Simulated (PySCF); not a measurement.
# VH₁₂O₆ (+2): ligand-field states, part 2 of 2

PySCF 2.14.0. Atoms count from 0. The steps go on from the part before.

## 6. Ligand-field states: state-averaged CASSCF (axial bond length × 1.1)

What the job is given:

```
{"job": {"kind": "lf", "basis": {"metal": "x2c-TZVPall", "ligand": "x2c-SVPall"}, "nevpt": true, "reuse": true}, "charge": 2, "metal": "V", "open_shell": "d3"}
V      0.000000     0.000000     0.000000
O      0.000000     0.000000     2.365000
H      0.775000     0.000000     2.940000
H     -0.775000     0.000000     2.940000
O      0.000000     0.000000    -2.365000
H      0.775000     0.000000    -2.940000
H     -0.775000     0.000000    -2.940000
O      2.150000     0.000000     0.000000
H      2.725000     0.775000     0.000000
H      2.725000    -0.775000     0.000000
O     -2.150000     0.000000     0.000000
H     -2.725000     0.775000     0.000000
H     -2.725000    -0.775000     0.000000
O      0.000000     2.150000     0.000000
H      0.000000     2.725000     0.775000
H      0.000000     2.725000    -0.775000
O     -0.000000    -2.150000     0.000000
H     -0.000000    -2.725000     0.775000
H     -0.000000    -2.725000    -0.775000
```

Method: state-averaged CASSCF of the metal d shell, SC-NEVPT2 on the averaged canonical orbitals, state-interaction spin-orbit coupling.

What it wrote:

```text
basis functions 192, electrons 81, active (3e, 5o)
start from the orbitals of the previous structure
stage 1: DIIS on the effective Fock matrix, level shift 0.30
cycle   1  E = -1403.6681874900  dE = -1.404e+03  max|g| = 1.059e+00
cycle   2  E = -1403.8661494224  dE = -1.980e-01  max|g| = 1.196e-01
cycle   3  E = -1403.8768821424  dE = -1.073e-02  max|g| = 3.756e-02
cycle   4  E = -1403.8783052649  dE = -1.423e-03  max|g| = 1.655e-02
cycle   5  E = -1403.8785311667  dE = -2.259e-04  max|g| = 6.995e-03
cycle   6  E = -1403.8785828636  dE = -5.170e-05  max|g| = 2.820e-03
cycle   7  E = -1403.8785915523  dE = -8.689e-06  max|g| = 1.124e-03
cycle   8  E = -1403.8785935017  dE = -1.949e-06  max|g| = 4.479e-04
cycle   9  E = -1403.8785939266  dE = -4.249e-07  max|g| = 1.762e-04
cycle  10  E = -1403.8785940112  dE = -8.454e-08  max|g| = 7.262e-05
cycle  11  E = -1403.8785940271  dE = -1.597e-08  max|g| = 3.593e-05
cycle  12  E = -1403.8785940303  dE = -3.131e-09  max|g| = 2.197e-05
cycle  13  E = -1403.8785940310  dE = -7.180e-10  max|g| = 8.062e-06
converged average energy = -1403.8785940310

 mult deg   label        CASSCF/cm-1   NEVPT2/cm-1
   4   1   4Ag                 0.0           0.0
   4   1   4B2g             7154.6        8086.0
   4   1   4B3g             7929.0        9044.3
   4   1   4B1g            10455.2       11837.0
   4   1   4B1g            13238.6       14115.9
   2   1   2Ag             16008.9       14274.4
   2   1   2Ag             16206.9       14512.4
   2   1   2B2g            16829.1       15196.2
   2   1   2B1g            16878.1       15218.1
   2   1   2B3g            16974.0       15371.3
   4   1   4B2g            15364.4       16947.6
   4   1   4B3g            15262.8       16993.6
   2   1   2B2g            21737.6       19812.7
   2   1   2B1g            21893.6       20066.5
   2   1   2B3g            22083.5       20136.3
   2   1   2Ag             22101.1       21444.0
   2   1   2B2g            23549.4       22712.8
   2   1   2B3g            24302.7       23654.3
   4   1   4B1g            24914.3       24644.4
   2   1   2B2g            26130.0       25049.6
   2   1   2B3g            26584.4       25637.4
   4   1   4B3g            26437.6       25648.1
   4   1   4B2g            26327.5       25674.4
   2   1   2B1g            26230.1       25837.4
   2   1   2Ag             27410.5       25914.6
   2   1   2B1g            26537.6       26089.7
   2   1   2Ag             28487.3       27259.5
   2   1   2B1g            30206.4       28896.6
   2   1   2B2g            31626.7       30902.6
   2   1   2B3g            31926.3       31364.8
   2   1   2B1g            32785.7       31416.0
   2   1   2B3g            33989.5       34179.0
   2   1   2B2g            34792.6       35062.2
   2   1   2B1g            35532.4       35990.3
   2   1   2B3g            37608.8       36796.0
   2   1   2B2g            38021.0       37180.9
   2   1   2B1g            41107.0       37370.3
   2   1   2Ag             40081.1       38973.7
   2   1   2B2g            42513.4       39399.0
   2   1   2Ag             41899.0       39542.4
   2   1   2B3g            42830.2       39650.7
   2   1   2Ag             42752.0       41453.3
   2   1   2B3g            46008.1       43138.2
   2   1   2B2g            46440.0       43735.5
   2   1   2B1g            46329.8       43864.1
   2   1   2Ag             61924.7       56263.5
   2   1   2Ag             63471.7       56961.6
   2   1   2B3g            64082.3       57893.9
   2   1   2B2g            64713.8       58642.1
   2   1   2B1g            68943.9       63072.1

spin-orbit levels / cm-1
      0.00  x2  4Ag 1.00
      0.67  x2  4Ag 1.00
   8077.18  x2  4B2g 0.99
   8090.53  x2  4B2g 1.00
   9044.75  x2  4B3g 0.99
   9052.67  x2  4B3g 0.99
  11824.06  x2  4B1g 0.99
  11839.17  x2  4B1g 1.00
  14100.18  x2  4B1g 0.98
  14106.09  x2  4B1g 0.96 2Ag 0.03
  14285.74  x2  2Ag 0.96
  14520.54  x2  2Ag 0.99
  15200.70  x2  2B1g 0.86 2B2g 0.09 2B3g 0.04
  15205.95  x2  2B2g 0.86 2B1g 0.07 2B3g 0.05
  15395.30  x2  2B3g 0.89 2B1g 0.07
  16914.14  x2  4B2g 0.65 4B3g 0.35
  16959.90  x2  4B2g 0.84 4B3g 0.15
  17018.28  x2  4B3g 0.84 4B2g 0.15
  17050.12  x2  4B3g 0.65 4B2g 0.34
  19826.37  x2  2B2g 0.99
  20063.52  x2  2B1g 0.82 2B3g 0.18
  20167.60  x2  2B3g 0.82 2B1g 0.18
  21460.97  x2  2Ag 0.99
  22718.15  x2  2B2g 1.00
  23655.97  x2  2B3g 0.99
  24618.16  x2  4B1g 0.92 2B2g 0.07
  24637.66  x2  4B1g 0.97
  25048.47  x2  2B2g 0.87 4B1g 0.07 4B3g 0.04
  25520.91  x2  2B3g 0.48 4B2g 0.45
  25577.04  x2  4B3g 0.57 4B2g 0.37
```

Wall time 19 s (1 thread of Arm Neoverse N1, shared host); peak memory 0.48 GiB.

Key values:

| quantity | value |
| --- | --- |
| spin-orbit constant ζ | 170 cm⁻¹ |

Powder susceptibility:

| T (K) | χT (cm³ K/mol) | μ(eff) |
| --- | --- | --- |
| 2 | 1.782 | 3.77 |
| 20 | 1.800 | 3.79 |
| 100 | 1.815 | 3.81 |
| 300 | 1.853 | 3.85 |

## 7. Ligand-field states: state-averaged CASSCF (axial bond length × 1.2)

The job, as its differences from that of step 6:

```diff
@@ -2,8 +2,8 @@
 V      0.000000     0.000000     0.000000
-O      0.000000     0.000000     2.365000
-H      0.775000     0.000000     2.940000
-H     -0.775000     0.000000     2.940000
-O      0.000000     0.000000    -2.365000
-H      0.775000     0.000000    -2.940000
-H     -0.775000     0.000000    -2.940000
+O      0.000000     0.000000     2.580000
+H      0.775000     0.000000     3.155000
+H     -0.775000     0.000000     3.155000
+O      0.000000     0.000000    -2.580000
+H      0.775000     0.000000    -3.155000
+H     -0.775000     0.000000    -3.155000
 O      2.150000     0.000000     0.000000
```

Level: state-averaged CASSCF of the metal d shell, SC-NEVPT2 on the averaged canonical orbitals, state-interaction spin-orbit coupling.

What it wrote:

```text
basis functions 192, electrons 81, active (3e, 5o)
start from the orbitals of the previous structure
stage 1: DIIS on the effective Fock matrix, level shift 0.30
cycle   1  E = -1403.4570442458  dE = -1.403e+03  max|g| = 1.327e+00
cycle   2  E = -1403.8412137150  dE = -3.842e-01  max|g| = 1.533e-01
cycle   3  E = -1403.8685562907  dE = -2.734e-02  max|g| = 7.769e-02
cycle   4  E = -1403.8728737588  dE = -4.317e-03  max|g| = 3.404e-02
cycle   5  E = -1403.8735938048  dE = -7.200e-04  max|g| = 1.500e-02
cycle   6  E = -1403.8737908003  dE = -1.970e-04  max|g| = 5.589e-03
cycle   7  E = -1403.8738204802  dE = -2.968e-05  max|g| = 2.178e-03
cycle   8  E = -1403.8738273848  dE = -6.905e-06  max|g| = 8.616e-04
cycle   9  E = -1403.8738289452  dE = -1.560e-06  max|g| = 2.950e-04
cycle  10  E = -1403.8738292382  dE = -2.930e-07  max|g| = 2.504e-04
cycle  11  E = -1403.8738292997  dE = -6.154e-08  max|g| = 1.169e-04
cycle  12  E = -1403.8738293112  dE = -1.142e-08  max|g| = 8.561e-05
cycle  13  E = -1403.8738293143  dE = -3.165e-09  max|g| = 4.597e-05
cycle  14  E = -1403.8738293152  dE = -9.204e-10  max|g| = 2.893e-05
cycle  15  E = -1403.8738293156  dE = -3.090e-10  max|g| = 1.745e-05
cycle  16  E = -1403.8738293157  dE = -1.037e-10  max|g| = 1.034e-05
cycle  17  E = -1403.8738293157  dE = -3.115e-11  max|g| = 5.534e-06
converged average energy = -1403.8738293157

 mult deg   label        CASSCF/cm-1   NEVPT2/cm-1
   4   1   4Ag                 0.0           0.0
   4   1   4B2g             4834.3        5241.0
   4   1   4B3g             5989.8        6686.6
   4   1   4B1g            10591.4       10994.4
   4   1   4B1g            10480.3       11705.6
   2   1   2Ag             15876.9       14110.6
   2   1   2Ag             16229.1       14548.7
   2   1   2B2g            16580.2       14899.6
   2   1   2B1g            16693.8       14962.9
   2   1   2B3g            16888.0       15285.7
   4   1   4B3g            13746.9       15313.0
   4   1   4B2g            14159.4       15681.9
   2   1   2B2g            20283.4       18596.4
   2   1   2Ag             20456.3       19300.8
   2   1   2B3g            21128.0       19427.6
   2   1   2B1g            21031.0       19429.4
   2   1   2B2g            21267.7       19645.1
   2   1   2B3g            22274.4       20981.4
   4   1   4B1g            22695.8       22141.7
   2   1   2B2g            25189.7       23523.6
   2   1   2B1g            24678.8       23672.5
   2   1   2B1g            24753.4       23709.2
   2   1   2Ag             25754.3       23790.7
   2   1   2B3g            25452.9       23874.2
   4   1   4B2g            25291.9       24221.0
   4   1   4B3g            25731.5       24619.5
   2   1   2Ag             27926.9       26598.2
   2   1   2B1g            29037.6       27715.6
   2   1   2B1g            29538.8       27819.0
   2   1   2B3g            30339.7       29648.5
   2   1   2B2g            30465.3       29764.1
   2   1   2B3g            31571.7       31333.8
   2   1   2B2g            32441.2       32279.8
   2   1   2B1g            33718.8       33776.2
   2   1   2B1g            39493.8       35313.8
   2   1   2Ag             36102.0       35426.4
   2   1   2B3g            36890.9       35855.6
   2   1   2B2g            37535.2       36557.6
   2   1   2Ag             40289.6       38298.8
   2   1   2B2g            41689.5       38337.3
   2   1   2Ag             41549.7       38688.6
   2   1   2B3g            42316.3       39070.8
   2   1   2B3g            43818.1       40250.3
   2   1   2B2g            44271.2       40878.1
   2   1   2B1g            44276.8       41462.9
   2   1   2Ag             59737.2       53858.7
   2   1   2B3g            62002.9       55739.1
   2   1   2Ag             63029.9       56102.9
   2   1   2B2g            62856.7       56762.3
   2   1   2B1g            69594.1       63656.6

spin-orbit levels / cm-1
      0.00  x2  4Ag 1.00
      1.90  x2  4Ag 1.00
   5236.40  x2  4B2g 0.99
   5250.01  x2  4B2g 1.00
   6691.75  x2  4B3g 1.00
   6698.57  x2  4B3g 1.00
  10992.84  x2  4B1g 1.00
  10999.95  x2  4B1g 1.00
  11691.63  x2  4B1g 0.99
  11709.12  x2  4B1g 1.00
  14111.96  x2  2Ag 0.99
  14547.56  x2  2Ag 0.97
  14889.93  x2  2B2g 0.92 4B3g 0.06
  14938.28  x2  2B1g 0.93 2B3g 0.03
  15276.41  x2  2B3g 0.86 4B2g 0.07 2B1g 0.04
  15323.85  x2  4B3g 0.95
  15353.38  x2  4B3g 0.93 2B2g 0.05
  15710.98  x2  4B2g 0.97
  15735.18  x2  4B2g 0.91 2B3g 0.08
  18601.08  x2  2B2g 0.99
  19300.74  x2  2Ag 0.86 2B3g 0.12
  19427.75  x2  2B1g 0.71 2B3g 0.24 2Ag 0.04
  19472.94  x2  2B3g 0.63 2B1g 0.28 2Ag 0.08
  19661.71  x2  2B2g 0.98
  20990.48  x2  2B3g 0.99
  22143.48  x2  4B1g 0.99
  22146.97  x2  4B1g 0.99
  23498.10  x2  2B2g 0.90 2B1g 0.04
  23680.97  x2  2B1g 0.84 2B1g 0.06 2B3g 0.04
  23703.66  x2  2B1g 0.77 2B3g 0.11 2B1g 0.08
```

Wall time 21 s (1 thread of Arm Neoverse N1, shared host); peak memory 0.48 GiB.

Key values:

| quantity | value |
| --- | --- |
| spin-orbit constant ζ | 170 cm⁻¹ |

Powder susceptibility:

| T (K) | χT (cm³ K/mol) | μ(eff) |
| --- | --- | --- |
| 2 | 1.669 | 3.65 |
| 20 | 1.774 | 3.77 |
| 100 | 1.796 | 3.79 |
| 300 | 1.845 | 3.84 |

## 8. Ligand field across the series

From the NEVPT2 states (cm⁻¹; the spread is that of the fitted one-electron ligand-field levels):

| step | setting | ground state | next state | orbital spread | Racah B | ζ | μ(eff), 300 K |
| --- | --- | --- | --- | --- | --- | --- | --- |
| 2 | as given | 4Ag | 4Tg at 11921 | 10651 | 858 | 170 | 3.85 |
| 3 | axial bond length × 0.9 | 4Ag | 4B1g at 12106 | 16848 | 865 | 169 | 3.86 |
| 4 | axial bond length × 0.95 | 4Ag | 4B1g at 11997 | 13496 | 867 | 170 | 3.86 |
| 5 | axial bond length × 1.05 | 4Ag | 4B2g at 9907 | 11170 | 845 | 170 | 3.85 |
| 6 | axial bond length × 1.1 | 4Ag | 4B2g at 8086 | 11593 | 834 | 170 | 3.85 |
| 7 | axial bond length × 1.2 | 4Ag | 4B2g at 5241 | 12283 | 824 | 170 | 3.84 |

## 9. Summary of results

What follows sums up all 2 parts.

| quantity | value |
| --- | --- |
| spin-orbit constant ζ (step 2, state-averaged CASSCF) | 170 cm⁻¹ |
| ground multiplicity, μ(eff) at 300 K (step 2, 6 donors at 2.15 Å) | 4, 3.85 μB |
| ground multiplicity, μ(eff) at 300 K (step 3, 6 donors at 1.94 to 2.15 Å) | 4, 3.86 μB |
| ground multiplicity, μ(eff) at 300 K (step 4, 6 donors at 2.04 to 2.15 Å) | 4, 3.86 μB |
| ground multiplicity, μ(eff) at 300 K (step 5, 6 donors at 2.15 to 2.26 Å) | 4, 3.85 μB |
| ground multiplicity, μ(eff) at 300 K (step 6, 6 donors at 2.15 to 2.37 Å) | 4, 3.85 μB |
| ground multiplicity, μ(eff) at 300 K (step 7, 6 donors at 2.15 to 2.58 Å) | 4, 3.84 μB |

What this shows: In step 2, χT goes from 1.81 at 2 K to 1.86 cm³ K/mol at 300 K: nearly flat, so one level governs the whole range. The spread of the ligand-field levels runs from 10651 cm⁻¹ (as given) to 16848 cm⁻¹ (axial bond length × 0.9); μ(eff) at 300 K: 3.84 to 3.86 μB.
